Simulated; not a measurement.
**CH₄FInS: an energy map over two coordinates**

A grid of calculations on CH₄FInS, SMILES C[S][InH][F], to see where the energy is lowest and how it rises around there.

The runs use an electronic-structure code; RKS PBE0-D4/def2-TZVP.

## (1) The starting structure

SMILES `C[S][InH][F]`, 8 atoms, charge 0, spin multiplicity 1.

Atoms are counted from 1 here; the program's logs count them from 0.

Bond lengths: C1–S2 1.849 Å, C1–H5 1.107 Å, C1–H6 1.107 Å, C1–H7 1.107 Å, S2–In3 2.398 Å, In3–F4 2.000 Å, In3–H8 1.716 Å. Angles: S2–C1–H5 110.6°, S2–C1–H6 108.4°, S2–C1–H7 108.6°, H5–C1–H6 109.9°, H5–C1–H7 109.8°, H6–C1–H7 109.5°, C1–S2–In3 98.8°, S2–In3–F4 104.4°, S2–In3–H8 138.5°, F4–In3–H8 117.2°.

Geometry (Å):

| atom | x (Å) | y (Å) | z (Å) |
| --- | --- | --- | --- |
| C1 | -0.2846 | 1.3261 | -0.3963 |
| S2 | 0.5727 | 0.7698 | 1.1443 |
| In3 | 0.5022 | -1.5982 | 0.7698 |
| F4 | -0.4462 | -1.7967 | -0.9799 |
| H5 | -0.5986 | 0.4553 | -1.0037 |
| H6 | -1.1703 | 1.9239 | -0.1071 |
| H7 | 0.4125 | 1.9581 | -0.9794 |
| H8 | 1.0123 | -3.0384 | 1.5523 |

This geometry comes from a loose relaxation at PBE in a small basis, which is not shown.

## (2) Geometry optimisation

Input file input.yaml:

```yaml
crystal:
  periodic: [false, false, false]
  atoms:
    - { symbol: C, position_ang: [-0.284585, 1.326091, -0.396257] }
    - { symbol: S, position_ang: [0.572683, 0.769803, 1.144339] }
    - { symbol: In, position_ang: [0.502235, -1.598224, 0.769831] }
    - { symbol: F, position_ang: [-0.446205, -1.796662, -0.979898] }
    - { symbol: H, position_ang: [-0.598609, 0.455329, -1.003735] }
    - { symbol: H, position_ang: [-1.170333, 1.923925, -0.107141] }
    - { symbol: H, position_ang: [0.41255, 1.958109, -0.979418] }
    - { symbol: H, position_ang: [1.012274, -3.03836, 1.552278] }
basis:
  gaussian: { orbitals: def2-TZVP }
hamiltonian:
  xc: pbe0
  dispersion: d4
output:
  forces: true
relax:
  f_tol: 0.003
  max_steps: 120
```

On the command line:

```sh
> dft run input.yaml --threads 1 --pin off --max-ram 2560MiB --backend cpu --events-out ev --progress --plain --runs-dir out
```

Output, cut to the lines that bear on the results:

```text
Warning: RAYON_NUM_THREADS=1 ignored (pool sized by the plan → 1); use --threads N
[...]
Functional definition: PBE0
[...]
1264 factors; their error is unknown
[...]
mean field -19824.06955113 eV, -728.5211187671 hartree, gradient 7.5e-5 eV, S^2 0.000000; 0 other end points of the search recorded, 0 dependent functions left out
[...]
reference -19824.06959031 eV, -728.5211202070 hartree; 28, 28 occupied and 145, 145 virtual orbitals, 1264 factors
relax step   1: F+E_penalty+E_count = -19824.21144332 eV  Δ(F+E_penalty+E_count) = +0.000e0 eV  max|allowed force component| = 5.461e-1 eV/Å  Δτ_max = 0.0000 Å  (29 SCF iters, accepted)
[...]
relax step   5: F+E_penalty+E_count = -19824.26884645 eV  Δ(F+E_penalty+E_count) = -1.547e-4 eV  max|allowed force component| = 2.976e-2 eV/Å  Δτ_max = 0.0050 Å  (34 SCF iters, accepted)
[...]
relax step   6: F+E_penalty+E_count = -19824.26888066 eV  Δ(F+E_penalty+E_count) = -3.421e-5 eV  max|allowed force component| = 2.728e-3 eV/Å  Δτ_max = 0.0040 Å  (34 SCF iters, accepted)
1264 factors; their error is unknown
[...]
mean field -19824.12661025 eV, -728.5232156511 hartree, gradient 1.4e-5 eV, S^2 0.000000; 1 other end points of the search recorded, 0 dependent functions left out
[...]
reference -19824.12664954 eV, -728.5232170948 hartree; 28, 28 occupied and 145, 145 virtual orbitals, 1264 factors
Total energy: -19824.26891994 eV, -728.5284454357 hartree
Atom 0 at    -0.283260     1.333112    -0.395155 Å, force    -0.000517     0.000179    -0.001104 eV/Å
Atom 1 at     0.562323     0.725978     1.103764 Å, force     0.000826    -0.000661     0.001730 eV/Å
Atom 2 at     0.492157    -1.594213     0.752919 Å, force    -0.000246    -0.000325    -0.002728 eV/Å
Atom 3 at    -0.431955    -1.873834    -0.958762 Å, force     0.000457    -0.000239     0.001847 eV/Å
Atom 4 at    -0.609286     0.511818    -1.030827 Å, force     0.000363    -0.000545    -0.000308 eV/Å
Atom 5 at    -1.146745     1.920022    -0.085255 Å, force    -0.001216     0.000343     0.000672 eV/Å
Atom 6 at     0.409083     1.968146    -0.946015 Å, force     0.000763     0.001058    -0.000629 eV/Å
Atom 7 at     1.007692    -2.991019     1.559331 Å, force    -0.000430     0.000190     0.000520 eV/Å
Dipole moment:     0.135902     0.041596     0.249079 e Å
```

Run time: 2 min. Hardware: 1 thread of Arm Neoverse N1, shared host; peak memory 0.4 GiB.

Along the way:

| step | energy from step 1 (eV) | largest force component (eV/Å) |
| --- | --- | --- |
| 1 | 0.0000 | 0.5461 |
| 2 | -0.0504 | 0.2795 |
| 3 | -0.0560 | 0.0939 |
| 4 | -0.0572 | 0.0689 |
| 5 | -0.0574 | 0.0298 |
| 6 | -0.0574 | 0.0027 |

Close pairs (by a distance rule), those that changed most:

| bond | before (Å) | after (Å) | change (Å) |
| --- | --- | --- | --- |
| S2–In3 | 2.398 | 2.348 | -0.051 |
| In3–F4 | 2.000 | 1.965 | -0.035 |
| C1–S2 | 1.849 | 1.825 | -0.024 |
| In3–H8 | 1.716 | 1.693 | -0.023 |
| C1–H5 | 1.107 | 1.089 | -0.019 |
| C1–H7 | 1.107 | 1.089 | -0.018 |
| C1–H6 | 1.107 | 1.089 | -0.018 |

## (3) Plan of the scan

The axes are (1) umbrella angle at In3 (between each of its bonds and their common axis; 90 is planar): 13 values from 66 to 114 °; (2) change of the bonds In3–S2, In3–F4, In3–H8, all alike: 13 values from −0.220 to 0.340 Å.

Nothing else is relaxed (all other coordinates rigid). Energies count from the relaxed molecule at the same level. Points are written as (first, second).

Below, 3 of the grid's runs; all are launched alike.

## (4) The run at (90°, 0.013 Å)

Input file input.yaml:

```yaml
crystal:
  periodic: [false, false, false]
  atoms:
    - { symbol: C, position_ang: [-0.282692, 1.345969, -0.39331] }
    - { symbol: S, position_ang: [0.562868, 0.738835, 1.105621] }
    - { symbol: In, position_ang: [0.492157, -1.594213, 0.752919] }
    - { symbol: F, position_ang: [-0.437937, -1.875677, -0.970157] }
    - { symbol: H, position_ang: [-0.608778, 0.524673, -1.028949] }
    - { symbol: H, position_ang: [-1.146135, 1.932947, -0.083423] }
    - { symbol: H, position_ang: [0.409687, 1.980938, -0.944201] }
    - { symbol: H, position_ang: [1.011763, -3.001737, 1.56546] }
basis:
  gaussian: { orbitals: def2-TZVP }
hamiltonian:
  xc: pbe0
  dispersion: d4
output:
  forces: true
```

On the command line:

```sh
> dft run input.yaml --threads 1 --pin off --max-ram 2560MiB --backend cpu --events-out ev --progress --plain --runs-dir out
```

Output, cut to the lines that bear on the results:

```text
Warning: RAYON_NUM_THREADS=1 ignored (pool sized by the plan → 1); use --threads N
[...]
[... 1 set-up line as earlier in the session ...]
[...]
1264 factors; their error is unknown
[...]
mean field -19824.12308171 eV, -728.5230859795 hartree, gradient 9.1e-6 eV, S^2 0.000000; 0 other end points of the search recorded, 0 dependent functions left out
[...]
reference -19824.12312101 eV, -728.5230874239 hartree; 28, 28 occupied and 145, 145 virtual orbitals, 1264 factors
Total energy: -19824.26494534 eV, -728.5282993720 hartree
Atom 0 at    -0.282692     1.345969    -0.393310 Å, force     0.001304    -0.005331     0.001126 eV/Å
Atom 1 at     0.562868     0.738835     1.105621 Å, force    -0.004834    -0.167481    -0.024077 eV/Å
Atom 2 at     0.492157    -1.594213     0.752919 Å, force    -0.063400    -0.005486    -0.119305 eV/Å
Atom 3 at    -0.437937    -1.875677    -0.970157 Å, force     0.120283     0.041602     0.224666 eV/Å
Atom 4 at    -0.608778     0.524673    -1.028949 Å, force    -0.000191    -0.001351    -0.001330 eV/Å
Atom 5 at    -1.146135     1.932947    -0.083423 Å, force    -0.002439    -0.000791     0.000841 eV/Å
Atom 6 at     0.409687     1.980938    -0.944201 Å, force     0.001493    -0.000013    -0.001623 eV/Å
Atom 7 at     1.011763    -3.001737     1.565460 Å, force    -0.052216     0.138851    -0.080298 eV/Å
Dipole moment:     0.141040     0.043024     0.258835 e Å
```

It took 16 s on 1 thread of Arm Neoverse N1, shared host; peak memory 0.39 GiB.

On the map this point reads 0.09 kcal/mol.

## (5) The run at (106°, −0.220 Å)

Input file input.yaml:

```yaml
crystal:
  periodic: [false, false, false]
  atoms:
    - { symbol: C, position_ang: [-0.89108, 0.991315, -0.113911] }
    - { symbol: S, position_ang: [0.039756, 0.400083, 1.340175] }
    - { symbol: In, position_ang: [0.492157, -1.594213, 0.752919] }
    - { symbol: F, position_ang: [-0.717939, -1.855065, -0.477267] }
    - { symbol: H, position_ang: [-0.994384, 0.211832, -0.866661] }
    - { symbol: H, position_ang: [-1.877668, 1.310035, 0.21951] }
    - { symbol: H, position_ang: [-0.359117, 1.841078, -0.539317] }
    - { symbol: H, position_ang: [0.567742, -2.781159, 1.622375] }
basis:
  gaussian: { orbitals: def2-TZVP }
hamiltonian:
  xc: pbe0
  dispersion: d4
output:
  forces: true
```

On the command line:

```sh
> dft run input.yaml --threads 1 --pin off --max-ram 2560MiB --backend cpu --events-out ev --progress --plain --runs-dir out
```

Output, cut to the lines that bear on the results:

```text
Warning: RAYON_NUM_THREADS=1 ignored (pool sized by the plan → 1); use --threads N
[...]
[... 1 set-up line as earlier in the session ...]
[...]
1264 factors; their error is unknown
[...]
mean field -19821.89259332 eV, -728.4411170432 hartree, gradient 2.2e-5 eV, S^2 0.000000; 0 other end points of the search recorded, 0 dependent functions left out
[...]
reference -19821.89263262 eV, -728.4411184874 hartree; 28, 28 occupied and 145, 145 virtual orbitals, 1264 factors
Total energy: -19822.04447817 eV, -728.4466987085 hartree
Atom 0 at    -0.891080     0.991315    -0.113911 Å, force     0.092732     0.213537    -0.058096 eV/Å
Atom 1 at     0.039756     0.400083     1.340175 Å, force    -0.525555     4.937348     1.100834 eV/Å
Atom 2 at     0.492157    -1.594213     0.752919 Å, force     4.702486     0.473099     2.540214 eV/Å
Atom 3 at    -0.717939    -1.855065    -0.477267 Å, force    -5.275395    -1.570319    -6.363383 eV/Å
Atom 4 at    -0.994384     0.211832    -0.866661 Å, force    -0.091848     0.049629     0.101127 eV/Å
Atom 5 at    -1.877668     1.310035     0.219510 Å, force     0.006033    -0.005905     0.013859 eV/Å
Atom 6 at    -0.359117     1.841078    -0.539317 Å, force    -0.035703     0.046363     0.030718 eV/Å
Atom 7 at     0.567742    -2.781159     1.622375 Å, force     1.127250    -4.143752     2.634726 eV/Å
Dipole moment:     0.331356     0.039667    -0.111405 e Å
```

Run time: 16 s. Hardware: 1 thread of Arm Neoverse N1, shared host; peak memory 0.39 GiB.

Energy on the map's scale: 51.3 kcal/mol.

## (6) The run at (114°, −0.220 Å)

Input file input.yaml:

```yaml
crystal:
  periodic: [false, false, false]
  atoms:
    - { symbol: C, position_ang: [-1.179487, 0.860401, 0.024792] }
    - { symbol: S, position_ang: [-0.207594, 0.286897, 1.458981] }
    - { symbol: In, position_ang: [0.492157, -1.594213, 0.752919] }
    - { symbol: F, position_ang: [-0.879184, -1.853756, -0.294838] }
    - { symbol: H, position_ang: [-1.17556, 0.127362, -0.779903] }
    - { symbol: H, position_ang: [-2.202643, 1.035332, 0.354424] }
    - { symbol: H, position_ang: [-0.747414, 1.794726, -0.330741] }
    - { symbol: H, position_ang: [0.377163, -2.732066, 1.681668] }
basis:
  gaussian: { orbitals: def2-TZVP }
hamiltonian:
  xc: pbe0
  dispersion: d4
output:
  forces: true
```

On the command line:

```sh
> dft run input.yaml --threads 1 --pin off --max-ram 2560MiB --backend cpu --events-out ev --progress --plain --runs-dir out
```

Output, cut to the lines that bear on the results:

```text
Warning: RAYON_NUM_THREADS=1 ignored (pool sized by the plan → 1); use --threads N
[...]
[... 1 set-up line as earlier in the session ...]
[...]
1264 factors; their error is unknown
[...]
mean field -19821.16784895 eV, -728.4144831789 hartree, gradient 3.3e-5 eV, S^2 0.000000; 0 other end points of the search recorded, 0 dependent functions left out
[...]
reference -19821.16788813 eV, -728.4144846187 hartree; 28, 28 occupied and 145, 145 virtual orbitals, 1264 factors
Total energy: -19821.32140377 eV, -728.4201262142 hartree
Atom 0 at    -1.179487     0.860401     0.024792 Å, force     0.149184     0.305664    -0.058306 eV/Å
Atom 1 at    -0.207594     0.286897     1.458981 Å, force    -0.960277     5.259943     1.432998 eV/Å
Atom 2 at     0.492157    -1.594213     0.752919 Å, force     6.220736     0.552916     1.483644 eV/Å
Atom 3 at    -0.879184    -1.853756    -0.294838 Å, force    -6.087073    -1.887910    -6.037984 eV/Å
Atom 4 at    -1.175560     0.127362    -0.779903 Å, force    -0.138134     0.074463     0.150179 eV/Å
Atom 5 at    -2.202643     1.035332     0.354424 Å, force     0.001672    -0.022981     0.022335 eV/Å
Atom 6 at    -0.747414     1.794726    -0.330741 Å, force    -0.049609     0.063960     0.053779 eV/Å
Atom 7 at     0.377163    -2.732066     1.681668 Å, force     0.863501    -4.346056     2.953356 eV/Å
Dipole moment:     0.443017     0.046832    -0.218541 e Å
```

Wall time 16 s (1 thread of Arm Neoverse N1, shared host); peak memory 0.4 GiB.

That is 68.0 kcal/mol from the zero.

## (7) Energy over the grid

169 points were computed. Energies in kcal/mol, from the relaxed molecule at the same level:

```csv
"change of the bonds In3–S2, In3–F4, In3–H8, all alike (Å) ↓, umbrella angle at In3 (between each of its bonds and their common axis; 90 is planar) (°) →",66,70,74,78,82,86,90,94,98,102,106,110,114
0.340,52.9,48.5,45.0,42.2,40.2,39.0,38.6,39.0,40.2,42.2,44.9,48.5,52.8
0.294,45.9,41.3,37.5,34.6,32.5,31.2,30.8,31.2,32.5,34.6,37.5,41.2,45.8
0.247,39.3,34.4,30.4,27.3,25.0,23.7,23.2,23.7,25.0,27.2,30.3,34.3,39.2
0.200,33.4,28.1,23.9,20.6,18.2,16.8,16.3,16.8,18.2,20.5,23.8,28.1,33.3
0.153,28.3,22.8,18.3,14.8,12.3,10.7,10.2,10.7,12.2,14.7,18.2,22.7,28.3
0.107,24.6,18.7,13.9,10.2,7.5,5.9,5.4,5.9,7.5,10.1,13.8,18.6,24.5
0.060,22.2,16.0,10.9,6.9,4.1,2.4,1.8,2.4,4.1,6.9,10.8,15.9,22.2
0.013,21.8,15.1,9.7,5.5,2.5,0.7,0.1,0.7,2.5,5.5,9.7,15.1,21.7
−0.033,23.7,16.6,10.8,6.4,3.2,1.3,0.6,1.3,3.2,6.3,10.8,16.5,23.6
−0.080,28.6,21.0,14.9,10.1,6.7,4.7,4.0,4.7,6.7,10.1,14.8,20.9,28.5
−0.127,37.1,29.0,22.5,17.4,13.8,11.6,10.9,11.6,13.8,17.4,22.4,29.0,37.0
−0.174,50.1,41.4,34.4,29.0,25.2,22.9,22.1,22.8,25.2,29.0,34.4,41.4,50.0
−0.220,68.0,58.8,51.3,45.6,41.5,39.0,38.2,39.0,41.4,45.5,51.3,58.7,68.0
```

The dipole moment (D) at each point:

```tsv
change of the bonds In3–S2, In3–F4, In3–H8, all alike (Å) ↓, umbrella angle at In3 (between each of its bonds and their common axis; 90 is planar) (°) →	66	70	74	78	82	86	90	94	98	102	106	110	114
0.340	4.00	3.72	3.44	3.18	2.96	2.82	2.77	2.82	2.97	3.18	3.45	3.73	4.00
0.294	3.86	3.57	3.28	3.01	2.78	2.63	2.58	2.64	2.79	3.01	3.29	3.58	3.86
0.247	3.71	3.42	3.12	2.84	2.60	2.44	2.39	2.45	2.61	2.84	3.13	3.43	3.72
0.200	3.57	3.27	2.96	2.67	2.42	2.25	2.20	2.26	2.43	2.68	2.97	3.28	3.58
0.153	3.43	3.12	2.80	2.50	2.24	2.07	2.00	2.07	2.25	2.51	2.81	3.13	3.44
0.107	3.29	2.98	2.65	2.34	2.07	1.88	1.82	1.89	2.08	2.35	2.66	2.99	3.30
0.060	3.15	2.83	2.50	2.17	1.89	1.69	1.62	1.70	1.90	2.18	2.51	2.84	3.16
0.013	3.02	2.69	2.35	2.01	1.72	1.51	1.43	1.51	1.73	2.02	2.36	2.70	3.03
−0.033	2.88	2.55	2.20	1.86	1.55	1.33	1.24	1.33	1.56	1.87	2.21	2.56	2.89
−0.080	2.75	2.41	2.06	1.71	1.38	1.14	1.05	1.15	1.39	1.72	2.07	2.42	2.76
−0.127	2.62	2.28	1.92	1.56	1.22	0.96	0.85	0.96	1.23	1.57	1.93	2.29	2.63
−0.174	2.49	2.15	1.79	1.43	1.07	0.78	0.66	0.79	1.08	1.44	1.81	2.16	2.50
−0.220	2.37	2.04	1.68	1.31	0.94	0.62	0.46	0.63	0.95	1.32	1.69	2.05	2.38
```

The largest force on an atom (eV/Å) at each point:

```
change of the bonds In3–S2, In3–F4, In3–H8, all alike (Å) ↓, umbrella angle at In3 (between each of its bonds and their common axis; 90 is planar) (°) →   66   70   74   78   82   86   90   94   98  102  106  110  114
                                                                                                                                                   0.340  4.1  3.6  3.1  3.0  3.0  3.0  3.0  3.0  3.0  3.0  3.1  3.6  4.1
                                                                                                                                                   0.294  4.0  3.6  3.0  2.9  2.9  2.9  2.9  2.9  2.9  2.9  3.0  3.6  4.0
                                                                                                                                                   0.247  3.9  3.4  3.0  2.7  2.7  2.7  2.7  2.7  2.7  2.7  2.9  3.4  3.9
                                                                                                                                                   0.200  3.7  3.3  2.8  2.4  2.4  2.5  2.5  2.5  2.4  2.4  2.8  3.3  3.7
                                                                                                                                                   0.153  3.4  3.0  2.6  2.1  2.1  2.1  2.1  2.1  2.1  2.1  2.6  3.0  3.4
                                                                                                                                                   0.107  3.0  2.7  2.3  1.9  1.6  1.7  1.7  1.7  1.6  1.9  2.3  2.7  3.0
                                                                                                                                                   0.060  2.5  2.2  1.9  1.6  1.1  1.0  1.1  1.0  1.1  1.5  1.9  2.2  2.5
                                                                                                                                                   0.013  1.8  1.7  1.5  1.2  0.8  0.4  0.3  0.4  0.8  1.2  1.4  1.7  1.8
                                                                                                                                                  −0.033  1.4  1.2  1.0  0.9  0.8  0.8  0.7  0.8  0.8  0.9  1.0  1.2  1.4
                                                                                                                                                  −0.080  2.6  2.4  2.3  2.2  2.1  2.0  2.0  2.0  2.1  2.2  2.3  2.4  2.6
                                                                                                                                                  −0.127  4.2  4.0  3.9  3.8  3.7  3.6  3.6  3.6  3.7  3.8  3.9  4.0  4.2
                                                                                                                                                  −0.174  6.3  6.1  5.9  5.8  5.7  5.7  5.7  5.7  5.7  5.8  5.9  6.1  6.3
                                                                                                                                                  −0.220  8.8  8.6  8.4  8.3  8.2  8.2  8.1  8.2  8.2  8.3  8.4  8.6  8.8
```

## (8) Outcome

```
                       quantity                                                                         value
                   lowest point                                                 (90°, 0.013 Å), 0.09 kcal/mol
         highest computed point                               (66°, −0.220 Å), 67.9 kcal/mol above the lowest
              dipole moment (D)  0.46 at (90°, −0.220 Å) to 4.00 at (114°, 0.340 Å); 1.43 at the lowest point
largest force on an atom (eV/Å)     0.3 at (90°, 0.013 Å) to 8.8 at (114°, −0.220 Å); 0.3 at the lowest point
        time for the whole task                                               48 min on 1 thread, shared host
```

What this shows: The lowest computed point is at (90°, 0.013 Å), 0.09 kcal/mol from the relaxed molecule at the same level. The grid is coarse, so the lowest point of the scanned range may lie between grid points; coordinates that were held can hide deeper minima. The grid shows no well of another kind. The highest computed point, (66°, −0.220 Å), lies 67.9 kcal/mol above the lowest. Round the minimum the two coordinates are nearly uncoupled.
